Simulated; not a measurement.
**FePt: relaxing cell and atoms and single point**

Aim: for FePt, 2 runs in a chain (relaxing cell and atoms and single point).

Program: an electronic-structure code. Level of theory: DFT PBE, scalar-relativistic, plane waves, PAW. These are calculated values, not measurements.

## (1) The starting structure

It takes space group Cm (No. 8, monoclinic). Conventional cell: a = 7.714 Å, b = 7.714 Å, c = 7.470 Å, α = 90.00°, β = 90.00°, γ = 90.00°. Around Pt (site symmetry m) lie 7 Pt at 2.68 Å and 5 Fe at 2.68 to 2.73 Å. Pt (site symmetry m) is surrounded by 5 Pt at 2.68 to 2.73 Å and 7 Fe at 2.68 Å. Fe (site symmetry m) has 7 Pt at 2.68 Å and 5 Fe at 2.68 to 2.73 Å as nearest neighbours. Fe (site symmetry 1) is surrounded by 9 Pt at 2.68 to 2.73 Å and 3 Fe at 2.68 to 2.73 Å. Around Pt (site symmetry 1) lie 5 Pt at 2.68 to 2.73 Å and 7 Fe at 2.68 Å. Fe (site symmetry 1) has 7 Pt at 2.68 Å and 5 Fe at 2.68 to 2.73 Å as nearest neighbours. Around Pt (site symmetry 1) lie 3 Pt at 2.68 to 2.73 Å and 9 Fe at 2.68 to 2.73 Å. Only part of the 12 independent sites is listed.

Coordinates:

```cif
data_structure
_symmetry_space_group_name_H-M 'Cm'
_symmetry_Int_Tables_number 8
_cell_length_a 7.7140
_cell_length_b 7.7140
_cell_length_c 7.4700
_cell_angle_alpha 90.000
_cell_angle_beta 90.000
_cell_angle_gamma 90.000
_cell_volume 444.51
loop_
_atom_site_label
_atom_site_type_symbol
_atom_site_symmetry_multiplicity
_atom_site_Wyckoff_symbol
_atom_site_fract_x
_atom_site_fract_y
_atom_site_fract_z
_atom_site_occupancy
Pt1 Pt 2 a 0.00000 0.00000 0.00000 1
Pt2 Pt 2 a 0.25000 0.00000 0.25000 1
Fe1 Fe 2 a 0.00000 0.00000 0.50000 1
Pt3 Pt 2 a 0.25000 0.00000 0.75000 1
Fe2 Fe 4 b 0.25000 0.25000 0.00000 1
Pt4 Pt 4 b 0.50000 0.25000 0.25000 1
Fe3 Fe 4 b 0.25000 0.25000 0.50000 1
Pt5 Pt 4 b 0.50000 0.25000 0.75000 1
Fe4 Fe 2 a 0.50000 0.00000 0.00000 1
Pt6 Pt 2 a 0.75000 0.00000 0.25000 1
Fe5 Fe 2 a 0.50000 0.00000 0.50000 1
Fe6 Fe 2 a 0.75000 0.00000 0.75000 1
```

## (2) Relaxing cell and atoms: FePt

File input.yaml:

```yaml
crystal:
  lattice:
    - [5.4546217101, 0.0, 0.0]
    - [0.0, 5.4546217101, 0.0]
    - [0.0, 0.0, 7.47]
  atoms:
    - { symbol: Pt, position: [0.0, 0.0, 0.0], spin: 0.4 }
    - { symbol: Pt, position: [0.25, 0.25, 0.25], spin: 0.4 }
    - { symbol: Fe, position: [0.0, 0.0, 0.5], spin: 3.0 }
    - { symbol: Pt, position: [0.25, 0.25, 0.75], spin: 0.4 }
    - { symbol: Fe, position: [0.0, 0.5, 0.0], spin: 3.0 }
    - { symbol: Pt, position: [0.25, 0.75, 0.25], spin: 0.4 }
    - { symbol: Fe, position: [0.0, 0.5, 0.5], spin: 3.0 }
    - { symbol: Pt, position: [0.25, 0.75, 0.75], spin: 0.4 }
    - { symbol: Fe, position: [0.5, 0.0, 0.0], spin: 3.0 }
    - { symbol: Pt, position: [0.75, 0.25, 0.25], spin: 0.4 }
    - { symbol: Fe, position: [0.5, 0.0, 0.5], spin: 3.0 }
    - { symbol: Pt, position: [0.75, 0.25, 0.75], spin: 0.4 }
    - { symbol: Fe, position: [0.5, 0.5, 0.0], spin: 3.0 }
    - { symbol: Pt, position: [0.75, 0.75, 0.25], spin: 0.4 }
    - { symbol: Fe, position: [0.5, 0.5, 0.5], spin: 3.0 }
    - { symbol: Fe, position: [0.75, 0.75, 0.75], spin: 3.0 }
magnetization:
  spin_polarized: true
scf:
  occupations: { method: gaussian, width: 0.05 }
output:
  forces: true
  stress: true
  eigenvalues: true
  populations: true
hamiltonian:
  xc: pbe
kpoints:
  mp_grid: { grid: [8, 8, 6] }
relax:
  f_tol: 0.02
  max_steps: 40
  cell: { stress_tol: 0.2, fix: [angles] }
```

Run with:

```
$ dft run input.yaml --threads 8 --pin off --max-ram 16384MiB --backend cpu --events-out ev --progress --plain --runs-dir out
```

What it wrote:

```text
Warning: RAYON_NUM_THREADS=8 ignored (pool sized by the plan → 8); use --threads N
Engine: dft, x86_64-unknown-linux-gnu
Pseudopotentials: kind: paw
Pseudopotential: Pt, paw, valence charge 18, recommended cutoff 420 eV (normal), Pt.paw
Pseudopotential: Fe, paw, valence charge 16, recommended cutoff 420 eV (normal), Fe.paw
Functional definition: PBE
  parameter kappa = 0.804
  parameter beta = 0.06672455060314922
  exchange = pbe_x(kappa = kappa, mu = beta*pi^2/3)
  correlation = pbe_c(beta = beta)
Crystal: 16 atoms, lattice volume = 222.254 Å³
Basis set: ecut = 420 eV, 4317 PW (Γ), exchange–correlation on 80×80×100 points (8 copies of the dense FFT grid, shifted against one another)
Bands: 180, of which v1, the nominal top of the filled ones, is band 136 counted from 1 (135 counted from 0)
Symmetry: 2 space group operations
Space group: Cm (ITA 8), of the structure as read, at distance tolerance 6.1e-5 Å
Magnetic group: BNS 8.32 (UNI 39), of the structure as read, at distance tolerance 6.1e-5 Å
k-points: 114 of 384 (time reversal used)
Non-local potential: Pt, projectors of the file, l = 0: 3, l = 1: 2, l = 2: 2, l = 3: 1
Non-local potential: Fe, projectors of the file, l = 0: 3, l = 1: 2, l = 2: 3, l = 3: 1
PAW form: soft (Blöchl's): semilocal exchange-correlation on the pseudo side does not see the compensation charge
PAW one-centre angular grid: Pt, 590 points (default); XC on 64 Gauss nodes
PAW one-centre angular grid: Fe, 590 points (default); XC on 64 Gauss nodes
Initial density: superposition of atomic densities (chi_scale 0.1, normalization cell)
Starting moments: Σ|m| = 27.2 μB on 16 of 16 sites
Initial wavefunctions: pseudopotential atomic-orbital guess
Functional: x = pbe(κ = 0.804, μ = 0.2195149727645171), c = pbe(β = 0.06672455060314922)
SCF iter   1: F=—  HF=-136029.385863 eV  |F-HF|=—  |Δ(HF+E_count)|=         —  Δρ=5.49e-2 (↑3.94e-2 ↓5.49e-2)  dr2=2.20e1  dr2_m=9.68e-1  M=25.549 μB ∫|m|=26.064 μB  β_m=0.30  ethr=3.10e-3  ⟨swp⟩=4.5  Hψ=122681  notcnv=0  defer=2338
Mixer restart at iter 1: flushing history
preconditioner: auto → Kerker (q_TF=auto, 2.822 Å⁻¹)  [metal: Δε(μ)=0.002 eV  Ē_g=8.659 eV  σ=0.050 eV  W_gap=0.02  n_scr=90 (ndim 8)  ℏωp=29.9 eV  f_vac=0.000  D(μ)=14.29/eV (n_scr^D=136)]
spin=Collinear: Kerker preconditioning applied to the charge; magnetization (m = ρ↑ − ρ↓) channel mixes plain (no charge-response kernel on spin).
SCF iter   2: F=—  HF=-136029.389670 eV  |F-HF|=—  |Δ(HF+E_count)|=   3.81e-3  Δρ=3.81e-2 (↑3.04e-2 ↓3.81e-2)  dr2=1.33e1  dr2_m=5.77e-1  M=25.488 μB ∫|m|=26.183 μB  β_m=0.65  ethr=3.10e-3  ⟨swp⟩=2.0  Hψ=51296  notcnv=0  defer=5719
SCF iter   3: F=—  HF=-136030.877264 eV  |F-HF|=—  |Δ(HF+E_count)|=    1.49e0  Δρ=1.48e-2 (↑1.48e-2 ↓1.11e-2)  dr2=1.02e0  dr2_m=2.03e-2  M=25.411 μB ∫|m|=26.632 μB  β_m=0.59  ethr=3.10e-3  ⟨swp⟩=2.9  Hψ=63917  notcnv=0  defer=5719
SCF iter   4: F=—  HF=-136030.678732 eV  |F-HF|=—  |Δ(HF+E_count)|=   1.99e-1  Δρ=6.60e-3 (↑6.60e-3 ↓4.64e-3)  dr2=4.39e-1  dr2_m=1.17e-2  M=25.545 μB ∫|m|=26.813 μB  β_m=0.67  ethr=3.74e-4  ⟨swp⟩=2.6  Hψ=79196  notcnv=0  defer=5770
SCF iter   5: F=—  HF=-136030.702974 eV  |F-HF|=—  |Δ(HF+E_count)|=   2.42e-2  Δρ=3.13e-3 (↑2.64e-3 ↓3.13e-3)  dr2=4.34e-2  dr2_m=9.21e-3  M=25.769 μB ∫|m|=27.068 μB  β_m=0.84  ethr=1.62e-4  ⟨swp⟩=2.5  Hψ=54511  notcnv=0  defer=5770
SCF iter   6: F=—  HF=-136030.744105 eV  |F-HF|=—  |Δ(HF+E_count)|=         —  Δρ=2.94e-3 (↑2.71e-3 ↓2.94e-3)  dr2=2.49e-2  dr2_m=9.32e-3  M=26.089 μB ∫|m|=27.421 μB  β_m=0.84  ethr=1.60e-5  ⟨swp⟩=2.0  Hψ=73682  notcnv=0  defer=5770
Mixer restart at iter 6: flushing history
SCF iter   7: F=—  HF=-136030.748795 eV  |F-HF|=—  |Δ(HF+E_count)|=   4.69e-3  Δρ=2.48e-3 (↑2.48e-3 ↓2.32e-3)  dr2=3.10e-2  dr2_m=1.17e-3  M=26.103 μB ∫|m|=27.451 μB  β_m=0.70  ethr=9.15e-6  ⟨swp⟩=2.0  Hψ=74621  notcnv=0  defer=5769
SCF iter   8: F=—  HF=-136030.743805 eV  |F-HF|=—  |Δ(HF+E_count)|=   4.99e-3  Δρ=6.39e-4 (↑4.93e-4 ↓6.39e-4)  dr2=7.84e-4  dr2_m=5.58e-4  M=26.130 μB ∫|m|=27.479 μB  β_m=0.83  ethr=9.15e-6  ⟨swp⟩=2.0  Hψ=73011  notcnv=0  defer=5736
SCF iter   9: F=—  HF=-136030.743803 eV  |F-HF|=—  |Δ(HF+E_count)|=   1.34e-6  Δρ=1.96e-4 (↑1.70e-4 ↓1.96e-4)  dr2=1.01e-4  dr2_m=4.30e-5  M=26.134 μB ∫|m|=27.487 μB  β_m=0.91  ethr=2.88e-7  ⟨swp⟩=2.1  Hψ=57928  notcnv=0  defer=5713
SCF iter  10: F=—  HF=-136030.743820 eV  |F-HF|=—  |Δ(HF+E_count)|=   1.63e-5  Δρ=9.23e-5 (↑7.83e-5 ↓9.23e-5)  dr2=4.72e-5  dr2_m=2.33e-6  M=26.132 μB ∫|m|=27.485 μB  β_m=0.96  ethr=3.73e-8  ⟨swp⟩=2.0  Hψ=68750  notcnv=0  defer=5713
SCF iter  11: F=—  HF=-136030.743753 eV  |F-HF|=—  |Δ(HF+E_count)|=   6.72e-5  Δρ=8.67e-5 (↑7.35e-5 ↓8.67e-5)  dr2=4.65e-5  dr2_m=8.08e-7  M=26.132 μB ∫|m|=27.486 μB  β_m=0.75  ethr=1.74e-8  ⟨swp⟩=2.0  Hψ=69644  notcnv=0  defer=5713
SCF iter  12: F=—  HF=-136030.743746 eV  |F-HF|=—  |Δ(HF+E_count)|=   6.85e-6  Δρ=1.38e-5 (↑9.06e-6 ↓1.38e-5)  dr2=1.27e-6  dr2_m=3.75e-8  M=26.132 μB ∫|m|=27.486 μB  β_m=0.87  ethr=1.71e-8  ⟨swp⟩=2.0  Hψ=68736  notcnv=0  defer=5711
SCF iter  13: F=—  HF=-136030.743746 eV  |F-HF|=—  |Δ(HF+E_count)|=   1.58e-7  Δρ=7.22e-6 (↑5.58e-6 ↓7.22e-6)  dr2=2.89e-7  dr2_m=2.61e-8  M=26.132 μB ∫|m|=27.487 μB  β_m=0.94  ethr=4.65e-10  ⟨swp⟩=2.0  Hψ=69668  notcnv=0  defer=5711
SCF iter  14: F=—  HF=-136030.743746 eV  |F-HF|=—  |Δ(HF+E_count)|=   2.42e-9  Δρ=5.04e-6 (↑5.04e-6 ↓3.18e-6)  dr2=1.06e-7  dr2_m=5.49e-9  M=26.133 μB ∫|m|=27.487 μB  β_m=0.78  ethr=1.06e-10  ⟨swp⟩=2.0  Hψ=70245  notcnv=0  defer=5711
SCF iter  15: F=—  HF=-136030.743746 eV  |F-HF|=—  |Δ(HF+E_count)|=   3.21e-8  Δρ=3.33e-6 (↑1.93e-6 ↓3.33e-6)  dr2=5.05e-8  dr2_m=1.80e-9  M=26.133 μB ∫|m|=27.487 μB  β_m=0.78  ethr=3.91e-11  ⟨swp⟩=2.0  Hψ=70294  notcnv=0  defer=5711
SCF iter  16: F=—  HF=-136030.743746 eV  |F-HF|=—  |Δ(HF+E_count)|=   1.78e-9  Δρ=1.92e-6 (↑8.00e-7 ↓1.92e-6)  dr2=1.37e-8  dr2_m=1.15e-9  M=26.132 μB ∫|m|=27.487 μB  β_m=0.89  ethr=1.86e-11  ⟨swp⟩=2.0  Hψ=47090  notcnv=0  defer=5711
SCF iter  17: F=-136030.743746 eV  HF=-136030.743746 eV  |F-HF|=4.64e-8  |Δ(HF+E_count)|=   3.23e-9  Δρ=2.94e-6 (↑1.23e-6 ↓2.94e-6)  dr2=4.66e-8  dr2_m=1.75e-9  M=26.133 μB ∫|m|=27.487 μB  ethr=5.05e-12  ⟨swp⟩=8.4  Hψ=186426  notcnv=0
SCF 1 converged in 17 iterations: F = -136030.743746 eV  dr2 = 4.66e-8
relax step   1: F+E_penalty+E_count = -136030.74374586 eV  Δ(F+E_penalty+E_count) = +0.000e0 eV  max|allowed force component| = 7.291e-1 eV/Å  Δτ_max = 0.0000 Å  P = +3.101 GPa  Ω = 222.254 Å³  fix = [alpha, beta, gamma]  reactions: alpha +0.100, beta +0.100, gamma +0.029 GPa/rad  (17 SCF iters, dr2 threshold 1.00e-7 eV, accepted)
[... 20 lines left out ...]
relax step   2: F+E_penalty+E_count = -136030.89645430 eV  Δ(F+E_penalty+E_count) = -1.527e-1 eV  max|allowed force component| = 3.926e-1 eV/Å  Δτ_max = 0.0831 Å  P = -2.030 GPa  Ω = 227.319 Å³  energy of the carried Pulay correction = -2.627e-3 eV  fix = [alpha, beta, gamma]  reactions: alpha +0.085, beta +0.085, gamma -0.002 GPa/rad  (11 SCF iters, dr2 threshold 1.60e-6 eV, accepted)
[... 16 lines left out ...]
relax step   3: F+E_penalty+E_count = -136030.94483962 eV  Δ(F+E_penalty+E_count) = -4.839e-2 eV  max|allowed force component| = 6.931e-2 eV/Å  Δτ_max = 0.0180 Å  P = -0.387 GPa  Ω = 225.384 Å³  energy of the carried Pulay correction = -1.630e-3 eV  fix = [alpha, beta, gamma]  reactions: alpha +0.080, beta +0.080, gamma -0.042 GPa/rad  (10 SCF iters, dr2 threshold 1.60e-6 eV, accepted)
[... 15 lines left out ...]
relax step   4: F+E_penalty+E_count = -136030.94910197 eV  Δ(F+E_penalty+E_count) = -4.262e-3 eV  max|allowed force component| = 1.932e-2 eV/Å  Δτ_max = 0.0138 Å  P = +0.029 GPa  Ω = 224.929 Å³  energy of the carried Pulay correction = -1.395e-3 eV  fix = [alpha, beta, gamma]  reactions: alpha +0.053, beta +0.053, gamma -0.090 GPa/rad  (9 SCF iters, dr2 threshold 4.12e-7 eV, accepted)
[... 14 lines left out ...]
relax step   5: F+E_penalty+E_count = -136030.95044404 eV  Δ(F+E_penalty+E_count) = -1.342e-3 eV  max|allowed force component| = 1.933e-2 eV/Å  Δτ_max = 0.0000 Å  P = +0.028 GPa  Ω = 224.929 Å³  fix = [alpha, beta, gamma]  reactions: alpha +0.053, beta +0.053, gamma -0.090 GPa/rad  stress off target by 3.30e-2 GPa on what of the cell is left free  SCF on the basis re-selected at this cell (its energy is not comparable with the rows above)  (8 SCF iters)
basis re-selected at this cell: Δ(F+E_penalty+E_count) = -1.342e-3 eV, ΔP = -0.001 GPa vs the last step (what re-selecting the basis moved, of the pressure what is left beyond the Pulay correction that the steps carried, after the strain that the cell walked since its last selection, with what the two solves' SCF thresholds leave and, on support functions, any second-order correction that the steps lacked; it is no measure of the basis error at this ecutwfc). The dense FFT grid was sized anew with the basis: this SCF ran on 40×40×54 points, the steps before it on 40×40×50, so part of this shift can come from that change (see relax.cell in the input reference). This SCF's stress stands 3.30e-2 GPa from its target on what of the cell is left free (relax.cell.stress_tol is 2.00e-1 GPa) and its largest allowed force component is 1.93e-2 eV/Å (relax.f_tol is 2.00e-2 eV/Å): within both
SCF converged after 8 iterations
Magnetization: 26.0983 μB (149.0492 up, 122.9508 down)
Absolute magnetization: 27.4812 μB (∫|ρ↑−ρ↓|, with the PAW one-centre terms)
Spin contamination: 0.7434 ħ² per cell (⟨S²⟩ above its minimum at these occupations)
Per-site moments (μB) at R_I (Å): [(0.34681334902192806, 1.0779251107258527), (0.36211410459891347, 1.1047138401702485), (2.9670729732767978, 1.093301308225485), (0.38983176909176825, 1.102442604694823), (3.0140884028872823, 1.103137846602376), (0.352986043073146, 1.1056449364835503), (2.937852128245558, 1.0910119055535306), (0.40657189948256917, 1.0910119055535306), (3.0140884028872827, 1.103137846602376), (0.352986043073146, 1.1056449364835503), (2.9378521282455576, 1.0910119055535306), (0.40657189948256933, 1.0910119055535306), (3.012577345525328, 1.103137846602376), (0.337790452925167, 1.0960305898885605), (2.8545724050100807, 1.0942244527857645), (2.88022487796582, 1.0779251107258527)]
Free energy (F): -136030.950444 eV
Harris-Foulkes:  -136030.950444 eV  (|F-HF|=2.04e-10)
Internal energy: -136030.934484 eV  (E = F + TS)
E sigma→0 (E₀):  -136030.942464 eV
Entropy (-TS):   -0.015960 eV (-0.998 meV/atom)
Fermi energy:    20.107281 eV
--- Per-component energies (eV) ---
  E_band       = -3053.014708
  E_kinetic    = 7869.281645
  E_local      = -29592.732647  (includes V_loc(G=0)·N_el)
  E_nonlocal   = 3376.816798
  E_hartree    = 11821.451399
  E_xc         = -3029.655819
  E_vxc        = -3626.601150  (∫ρ·V_xc dr)
  E_paw        = -86577.687728  (= ΣΔE_a)
  E_vpaw       = -4722.691171  (= ΣTr[D̂ρ^β])
  E_aug_tail   = 0.008552  (compensation charges beyond the density's cutoff)
  E_ewald      = -39898.416683
  E_smearing   = -0.015960  (= −TS)
  E_closure    = -0.000000  (closes the sum)
  Σ components = -136030.950444   (vs F -136030.950444, Δ=0.00e0)
--- Forces (eV/Å), atoms counted from 1 ---
  atom   1  Pt    -0.00035638    -0.00035638     0.00214994
  atom   2  Pt    -0.00176796    -0.00176796    -0.00321896
  atom   3  Fe     0.00343951     0.00343951     0.00245421
  atom   4  Pt    -0.00285703    -0.00285703     0.00273914
  atom   5  Fe     0.01123456     0.00839484    -0.00180407
  atom   6  Pt     0.00541512     0.00354711    -0.00313404
  atom   7  Fe    -0.00635138     0.00457858    -0.00137169
  atom   8  Pt    -0.01933069    -0.00546037     0.00031931
  atom   9  Fe     0.00839484     0.01123456    -0.00180407
  atom  10  Pt     0.00354711     0.00541512    -0.00313404
  atom  11  Fe     0.00457858    -0.00635138    -0.00137169
  atom  12  Pt    -0.00546037    -0.01933069     0.00031931
  atom  13  Fe    -0.00855330    -0.00855330    -0.00298197
  atom  14  Pt     0.00319306     0.00319306    -0.00150699
  atom  15  Fe     0.00067857     0.00067857     0.00101085
  atom  16  Fe     0.00419610     0.00419610     0.01133502
  max |Σ_I F_I| component: 3.37e-7 eV/Å
--- Stress (GPa, compression-positive) ---
        0.025154       0.090424      -0.053457
        0.090424       0.025154      -0.053457
       -0.053457      -0.053457       0.033025
  P = ⅓ Tr σ = 0.0278 GPa (0.278 kbar)
--- Band table (eV; the first three rows and the last of 228) ---
  k-point 0 ↑: bands = ["-78.5806", "-78.5483", "-78.5322", "-78.5084", "-78.5062", "-78.5004", "-78.4989", "-78.4055", "-68.9079", "-68.9076", "-68.7575", "-68.7026", "-68.7010", "-68.6634", "-68.5889", "-68.4586", "-35.0750", "-35.0746", "-35.0043", "-35.0041", "-34.9831", "-34.9045", "-34.9043", "-34.8467", "-34.8029", "-34.7860", "-34.7524", "-34.7425", "-34.7268", "-34.7088", "-34.7012", "-34.6910", "-34.6553", "-34.6449", "-34.5993", "-34.5793", "-34.5539", "-34.5278", "-34.4951", "-34.3114", "-33.0143", "-32.9801", "-32.9661", "-32.9429", "-32.8804", "-32.8773", "-32.8347", "-32.8222", "-32.7912", "-32.7815", "-32.7304", "-32.7248", "-32.7106", "-32.7070", "-32.7022", "-32.6709", "-32.6705", "-32.6667", "-32.6598", "-32.6378", "-32.6313", "-32.5934", "-32.5543", "-32.5537", "10.5709", "12.5603", "13.3403", "13.4564", "13.5163", "13.5754", "13.6195", "13.8182", "13.9914", "14.1406", "14.2100", "14.2185", "14.3052", "14.3348", "14.4333", "14.4916", "15.0303", "15.2610", "15.2695", "15.4685", "15.6306", "15.6692", "15.7049", "15.7813", "15.8109", "15.8686", "16.1431", "16.2088", "16.2571", "16.4395", "16.4761", "16.5887", "16.6086", "16.6530", "16.6545", "16.6770", "16.6897", "16.7131", "16.7650", "16.9143", "16.9418", "17.0194", "17.0279", "17.1278", "17.2894", "17.3924", "17.4885", "17.5205", "17.5509", "17.6369", "17.8091", "17.8340", "17.8475", "17.9810", "18.0076", "18.0476", "18.0655", "18.0732", "18.1461", "18.2669", "18.3523", "18.4743", "18.5331", "18.7485", "18.9412", "18.9760", "19.0743", "19.1208", "19.2036", "19.2273", "19.2415", "19.3872", "19.3948", "19.4489", "19.4726", "19.4784", "19.5124", "19.5191", "19.5630", "19.5719", "19.5931", "19.6467", "19.6992", "19.9308", "19.9705", "20.2186", "20.3576", "20.6270", "20.7554", "21.8123", "21.8140", "21.8991", "22.0289", "22.0850", "24.7041", "25.1237", "26.0395", "26.4985", "27.0486", "27.0539", "27.7188", "27.8206", "28.1303", "28.1536", "28.3970", "28.9990", "29.2233", "29.5867", "30.3294", "30.5107", "30.5726", "30.7648", "31.0235", "31.5144", "31.7006", "31.7419"]
[... 3 lines left out ...]
--- Relaxed structure (4 steps of the walk, 4 accepted, 1 SCFs on fresh bases) ---
  F+E_penalty+E_count = -136030.95044404 eV   max|allowed force component| = 1.933e-2 eV/Å   (the final SCF, on the basis selected at the relaxed cell)
  cell:  # Å, volume = 224.9292 Å³
    - [5.4388960226608996, -8.057273634222294e-81, -6.644719872382344e-98]
    - [-8.057273634222294e-81, 5.4388960226608996, -6.107141597545196e-98]
    - [-9.099816648107412e-98, -8.363613492974247e-98, 7.6036896109295204]
  atoms:
    - { symbol: Pt, position: [-0.00760532013566756, -0.00760532013566756, -0.005757377005000426] }
    - { symbol: Pt, position: [0.2510311087383518, 0.2510311087383518, 0.25559615228927446] }
    - { symbol: Fe, position: [-0.003374171613752499, -0.003374171613752499, 0.5020515565698386] }
    - { symbol: Pt, position: [0.2519590729411066, 0.2519590729411066, 0.7445447178844801] }
    - { symbol: Fe, position: [-0.004856709326028621, 0.49953315353438504, -0.0027248700938392323] }
    - { symbol: Pt, position: [0.24909697301900716, 0.7489755265218109, 0.25448633067570386] }
    - { symbol: Fe, position: [-0.005475033401335357, 0.5063651149291774, 0.5028959521105977] }
    - { symbol: Pt, position: [0.2593268622995149, 0.749140864255245, 0.7457138260674931] }
    - { symbol: Fe, position: [0.49953315353438504, -0.004856709326028621, -0.0027248700938392323] }
    - { symbol: Pt, position: [0.7489755265218109, 0.24909697301900716, 0.25448633067570386] }
    - { symbol: Fe, position: [0.5063651149291774, -0.005475033401335357, 0.5028959521105977] }
    - { symbol: Pt, position: [0.749140864255245, 0.2593268622995149, 0.7457138260674931] }
    - { symbol: Fe, position: [0.5034726490257483, 0.5034726490257483, -0.000748298632609803] }
    - { symbol: Pt, position: [0.7468593983065205, 0.7468593983065205, 0.25398704801142435] }
    - { symbol: Fe, position: [0.5016374583486632, 0.5016374583486632, 0.5001057157276405] }
    - { symbol: Fe, position: [0.7539130525572536, 0.7539130525572536, 0.7494780076350408] }
--- Löwdin populations: 16 sites ---
  site symbol       q [e]    m [muB]
     0     Pt     18.0140     0.3529
     1     Pt     18.0444     0.3777
     2     Fe     15.5958     2.9682
     3     Pt     18.0186     0.4186
     4     Fe     15.5528     2.9942
     5     Pt     18.0215     0.3739
     6     Fe     15.5923     2.9372
     7     Pt     18.0524     0.4454
     8     Fe     15.5528     2.9942
     9     Pt     18.0215     0.3739
    10     Fe     15.5923     2.9372
    11     Pt     18.0524     0.4454
    12     Fe     15.5742     3.0183
    13     Pt     18.0107     0.3693
    14     Fe     15.6087     2.8771
    15     Fe     15.6332     2.9126
  spilling = 0.011259 (of n_electrons = 272.000000)
```

Run time: 12 min. Hardware: 8 threads of Intel Xeon 6975P-C (Granite Rapids), shared host; peak memory 6.3 GiB.

The steps of the relaxation:

```csv
step,E - E(step 1) (eV/cell),largest force component (eV/Å),pressure (GPa),volume (Å³)
1,0.0000,0.7291,3.10,222.25
2,-0.1527,0.3926,-2.03,227.32
3,-0.2011,0.0693,-0.39,225.38
4,-0.2054,0.0193,0.03,224.93
5,-0.2067,0.0193,0.03,224.93
```

Step 1 is the start. Step 5 repeats the geometry before it on a plane-wave basis chosen anew for that cell, so its energy need not be comparable with the rows above.

Lengths and angles in the start's conventional setting:

|  | before | after | change |
| --- | --- | --- | --- |
| a (Å) | 7.714 | 7.692 | -0.3 % |
| b (Å) | 7.714 | 7.692 | -0.3 % |
| c (Å) | 7.470 | 7.604 | +1.8 % |
| volume (Å³/atom) | 13.89 | 14.06 | +1.2 % |
| shortest distance (Å) | 2.685 | 2.613 | -2.7 % |
| space group (0.01 Å) | Cm | Cm | same |

Forces and stress were held to the start's 2 operations: a distortion of lower symmetry was not tested.

By site:

```tsv
atom	moment in the atom's sphere (μB)	Löwdin electrons
Pt1	0.35	18.01
Pt2	0.36	18.04
Fe3	2.97	15.60
Pt4	0.39	18.02
Fe5	3.01	15.55
Pt6	0.35	18.02
Fe7	2.94	15.59
Pt8	0.41	18.05
Fe9	3.01	15.55
Pt10	0.35	18.02
Fe11	2.94	15.59
Pt12	0.41	18.05
Fe13	3.01	15.57
Pt14	0.34	18.01
Fe15	2.85	15.61
Fe16	2.88	15.63
```

The Löwdin counts miss 3.06 of the 272 electrons, which the atomic orbitals do not span, so they are no charges.

[end of part 1 of 2]
